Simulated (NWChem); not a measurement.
|  | SMILES | formula | geometry optimised at |
|---|---|---|---|
| A | [F][Al]([F])[SH] | AlHSF2 | B3LYP/6-31G* (spherical d) |
| B | [Si@@H](C)(O)F | CH5FOSi | PBE-D3(BJ)/def2-SVP |
| C | C=C(F)Cl | C2H2ClF | PBE0/def2-SVP |
| D | C(F)(F)(C)C | C3H6F2 | PBE0/def2-SVP |

Task: Rank by lowest singlet excitation energy, lowest first, as NWChem gives it at PBE/6-31+G*, full TDDFT. Flexible species stand in one conformer each, which need not be the lowest.

Result: A (4.97 eV), C (6.03 eV), B (6.82 eV), D (7.64 eV)
